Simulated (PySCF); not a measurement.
# CH4AlBrO (SMILES [CH3][Al]([OH])[Br]): BLYP/def2-SVP

What is the vertical ionisation energy of CH4AlBrO at BLYP/def2-SVP? The job is set up through a Python script.

Program for the calculation: PySCF 2.14.0.

## (1) The system as given

The species is CH4AlBrO (8 atoms), meant as a singlet with charge 0. As SMILES, `[CH3][Al]([OH])[Br]`. The coordinates come from a PBE0-D4/def2-TZVP relaxation. This is one conformer, not always the lowest.

Bond lengths: C1–Al2 1.930 Å, Al2–O3 1.689 Å, Al2–Br4 2.266 Å, C1–H5 1.093 Å, C1–H6 1.092 Å, C1–H7 1.093 Å, O3–H8 0.956 Å. Angles: C1–Al2–O3 120.9°, C1–Al2–Br4 121.3°, O3–Al2–Br4 117.8°, Al2–C1–H5 110.8°, Al2–C1–H6 111.3°, Al2–C1–H7 110.8°, Al2–O3–H8 123.2°, H5–C1–H6 108.5°, H5–C1–H7 106.9°, H6–C1–H7 108.5°.

## (2) A single-point energy at BLYP/def2-SVP

Contents of input.py:

```python
from pyscf import gto, dft

mol = gto.Mole()
mol.atom = '''
C      0.042800     1.297700    -0.084400
Al    -0.087700    -0.627200    -0.128500
O      0.530700    -1.567200     1.131100
Br    -1.071500    -1.702000    -1.863900
H     -0.949600     1.754600    -0.128800
H      0.541700     1.640900     0.824100
H      0.601900     1.668200    -0.948000
H      0.484100    -2.522100     1.142800
'''
mol.spin = 0
mol.verbose = 3
mol.max_memory = 1860
mol.basis = 'def2-svp'
mol.build()

mf = dft.RKS(mol, xc='blyp')
mf.conv_tol = 1e-10
mf.grids.level = 4
mf.kernel()
if not mf.converged:
    mf = mf.newton().run(mf.mo_coeff, mf.mo_occ)

e_final = mf.e_tot
print('E(%s) = %.9f' % ('BLYP', e_final))
```

Run with:

```sh
$ OMP_NUM_THREADS=1 python input.py
```

What it wrote:

```text
converged SCF energy = -2931.96024880887
E(BLYP) = -2931.960248809
```

Wall time 18 s (1 thread of Arm Neoverse V1, shared host); peak memory 0.51 GiB.

## (3) The doublet cation

Contents of input.py:

```python
from pyscf import gto, dft

mol = gto.M(
    atom='''
C      0.080880     2.452298    -0.159493
Al    -0.165729    -1.185236    -0.242830
O      1.002878    -2.961579     2.137469
Br    -2.024842    -3.216314    -3.522261
H     -1.794484     3.315713    -0.243397
H      1.023665     3.100852     1.557323
H      1.137426     3.152441    -1.791460
H      0.914816    -4.766078     2.159579
''',
    unit='bohr',
    verbose=3,
    spin=1,
    max_memory=1860,
    basis='def2-svp',
    charge=1,
)

myscf = dft.UKS(mol, xc='blyp')
myscf.grids.level = 4
myscf.conv_tol = 1e-10
myscf.kernel()
if not myscf.converged:
    myscf = myscf.newton().run(myscf.mo_coeff, myscf.mo_occ)

e_final = myscf.e_tot
print('E = %.10f Eh' % e_final)
```

Run with:

```sh
$ OMP_NUM_THREADS=1 python input.py
```

What it wrote:

```text
WARN: HOMO -0.306018506530755 >= LUMO -0.306018506530756

WARN: HOMO -0.471414300600391 >= LUMO -0.471265095966509

converged SCF energy = -2931.60104072687  <S^2> = 0.75207571  2S+1 = 2.0020746
E = -2931.6010407269 Eh
```

Run time: 48 s. Hardware: 1 thread of Arm Neoverse V1, shared host; peak memory 0.52 GiB.

## (4) Results

Level: BLYP/def2-SVP.

| quantity | value |
| --- | --- |
| singlet CH4AlBrO: total energy | -2931.96025 Eh |
| singlet CH4AlBrO: dipole moment | 0.72 D |
| singlet CH4AlBrO: HOMO energy | -6.61 eV |
| singlet CH4AlBrO: LUMO energy | -0.82 eV |
| singlet CH4AlBrO: HOMO–LUMO gap | 5.78 eV |
| doublet cation: total energy | -2931.60104 Eh |
| doublet cation: HOMO energy (highest over α and β) | -12.94 eV |
| doublet cation: LUMO energy (lowest over α and β) | -12.83 eV |
| doublet cation: ⟨S²⟩ | 0.752 |
| vertical ionisation energy (to the doublet cation) | 9.775 eV |

**Reading.** Removing an electron at fixed nuclei costs 9.77 eV (943 kJ/mol). −ε(HOMO) before ionisation, 6.61 eV, is 3.17 eV below this ionisation energy. Mulliken charges (singlet CH4AlBrO) run from -0.37 on O3 to +0.60 on Al2; they depend strongly on the basis. Mulliken charges (doublet cation) run from -0.26 on O3 to +0.74 on Al2; they depend strongly on the basis.
